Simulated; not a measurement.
**CH4ClNSi: rigid scan of one bond length in Python**

The task is a rigid scan of one bond length, for CH4ClNSi. SMILES: Cl[SiH]1CN1.

Computed with the Python package of the program. Level of theory: MP2/6-31G*.

## Step 1: The structure

Bond lengths: Cl1–Si2 1.981 Å, Si2–C3 1.811 Å, Si2–N4 1.713 Å, C3–N4 1.402 Å, Si2–H5 1.495 Å, C3–H6 1.116 Å, C3–H7 1.068 Å, N4–H8 1.045 Å. Angles (14 of 15 angles, heavy atoms first): Cl1–Si2–C3 114.1°, Cl1–Si2–N4 107.2°, C3–Si2–N4 46.8°, Si2–C3–N4 62.9°, Si2–N4–C3 70.3°, Cl1–Si2–H5 117.2°, C3–Si2–H5 126.4°, N4–Si2–H5 102.3°, Si2–C3–H6 115.7°, Si2–C3–H7 120.5°, N4–C3–H6 113.6°, N4–C3–H7 123.0°, Si2–N4–H8 103.3°, C3–N4–H8 108.9°.

The script holds or builds the structure itself.

## Step 2: The code

Contents of scan_ch4clnsi.py:

```python
# -*- coding: utf-8 -*-
"""Potential curve of CH4ClNSi along one bond."""

import dft as az
import matplotlib.pyplot as plt
import numpy as np

GEOMETRY = """
Cl   -2.22670    0.66140   -0.40660
Si   -0.25340    0.72750   -0.56540
C     0.62420   -0.11600    0.77520
N     0.32500   -0.87210   -0.36650
H     0.31230    1.10760   -1.89600
H     1.70840    0.13080    0.87530
H     0.14860   -0.27460    1.71830
H    -0.54610   -1.42180   -0.19000
"""


def main():
    system = az.Crystal.molecule()
    for line in GEOMETRY.strip().splitlines():
        symbol, *xyz = line.split()
        system = system.atom(symbol, [float(v) for v in xyz])

    symbols = [site.symbol for site in system.cartesian_sites]
    start = np.array([site.position_ang for site in system.cartesian_sites])
    axis = (start[6] - start[2]) / np.linalg.norm(start[6] - start[2])
    moving = [6]
    lengths, energies = [0.94, 0.983, 1.025, 1.068, 1.111, 1.154, 1.196, 1.26], []
    for length in lengths:
        xyz = start.copy()
        xyz[moving] += (length - np.linalg.norm(start[6] - start[2])) * axis
        point = az.Crystal.molecule()
        for symbol, place in zip(symbols, xyz):
            point = point.atom(symbol, place.tolist())
        setup = point.calculation()
        setup = setup.basis(gaussian="6-31G*").correlation("mp2")
        summary = setup.run().report
        energies.append(summary["free_energy_ev"])
        print(f"r = {length:6.3f} A  E = {energies[-1]:.5f} eV  <S^2> = {abs(summary['mean_field']['state']['spin_squared']):.3f}")

    # quartic fit about the minimum
    fit = np.polynomial.Polynomial.fit(lengths, np.array(energies) - min(energies), 4).convert()
    roots = [r.real for r in fit.deriv().roots() if abs(r.imag) < 1e-9 and fit.deriv(2)(r.real) > 0]
    r_e = min(roots, key=lambda r: abs(r - lengths[int(np.argmin(energies))]))
    print(f"minimum of the fit at {r_e:.4f} A, force constant {fit.deriv(2)(r_e):.2f} eV/A^2")
    plt.figure(figsize=(4.5, 3))
    plt.plot(lengths, np.array(energies) - min(energies), "o-")
    plt.xlabel("bond length (A)")
    plt.ylabel("E - E(min) (eV)")
    plt.tight_layout()
    plt.savefig("scan.png", dpi=100)


if __name__ == "__main__":
    main()
```

## Step 3: The input behind the calls

The package turns the script's settings into the engine's input (first run):

```yaml
crystal:
  periodic: [false, false, false]
  atoms:
    - { symbol: Cl, position_ang: [-2.2267, 0.6614, -0.4066] }
    - { symbol: Si, position_ang: [-0.2534, 0.7275, -0.5654] }
    - { symbol: C, position_ang: [0.6242, -0.116, 0.7752] }
    - { symbol: "N", position_ang: [0.325, -0.8721, -0.3665] }
    - { symbol: H, position_ang: [0.3123, 1.1076, -1.896] }
    - { symbol: H, position_ang: [1.7084, 0.1308, 0.8753] }
    - { symbol: H, position_ang: [0.20563064281926285, -0.2555817915241062, 1.6052100100024247] }
    - { symbol: H, position_ang: [-0.5461, -1.4218, -0.19] }
basis:
  gaussian:
    orbitals: "6-31G*"
correlation:
  method: mp2
```

## Step 4: The run

Run with:

```
$ python scan_ch4clnsi.py
```

The program printed:

```text
r =  0.940 A  E = -22952.69776 eV  <S^2> = 0.000
r =  0.983 A  E = -22952.98705 eV  <S^2> = 0.000
r =  1.025 A  E = -22953.15400 eV  <S^2> = 0.000
r =  1.068 A  E = -22953.23168 eV  <S^2> = 0.000
r =  1.111 A  E = -22953.23532 eV  <S^2> = 0.000
r =  1.154 A  E = -22953.18131 eV  <S^2> = 0.000
r =  1.196 A  E = -22953.08551 eV  <S^2> = 0.000
r =  1.260 A  E = -22952.87963 eV  <S^2> = 0.000
minimum of the fit at 1.0912 A, force constant 34.86 eV/A^2
```

It took 8.2 s on 1 thread of Arm Neoverse V1, shared host; peak memory 0.23 GiB.

## Step 5: Inputs of later runs

The engine's inputs for some of the other runs:

Run 2, against run 1:

```diff
@@ -10 +10 @@
-    - { symbol: H, position_ang: [0.20563064281926285, -0.2555817915241062, 1.6052100100024247] }
+    - { symbol: H, position_ang: [0.18648332116099509, -0.26196691602999617, 1.643178553013174] }
```

Run 7, against run 1:

```diff
@@ -10 +10 @@
-    - { symbol: H, position_ang: [0.20563064281926285, -0.2555817915241062, 1.6052100100024247] }
+    - { symbol: H, position_ang: [0.09163728597004084, -0.29359555602428833, 1.831255289322234] }
```

Run 8, against run 1:

```diff
@@ -10 +10 @@
-    - { symbol: H, position_ang: [0.20563064281926285, -0.2555817915241062, 1.6052100100024247] }
+    - { symbol: H, position_ang: [0.06313894675773529, -0.30309899714933386, 1.8877666091521863] }
```

Lines on the test bed's own set-up are left out of the output.

A comment line of the script is reworded here; the code is as run.

## Step 6: The engine's runs

One row for each of the 8 runs:

```tsv
run	distance (Å)	energy from run 5 (eV)	iterations in all	CPU time (s)
1	0.94	0.5376	11	0.87
2	0.98	0.2483	11	0.87
3	1.02	0.0813	11	0.87
4	1.07	0.0036	11	0.88
5	1.11	0.0000	11	0.88
6	1.15	0.0540	11	0.86
7	1.20	0.1498	11	0.86
8	1.26	0.3557	11	0.87
```

## Step 7: Summary of results

| quantity | value |
| --- | --- |
| bond length at the fit's minimum | 1.0912 Å |
| runs compared | 8 |
| range of energy | 0.538 eV |
| lowest point, distance (Å) | 1.11 |

What this shows: The curve has its lowest point inside the range, at 1.11. The ends stand 0.538 and 0.356 eV above it. The distance scanned is the script's pair 2, 6. Notes:
- The rest of the molecule is held rigid at a force-field or estimated start geometry, and the basis set is modest; single-reference methods fail as a bond breaks.
- The orbitals are restricted, so S² is zero by construction.
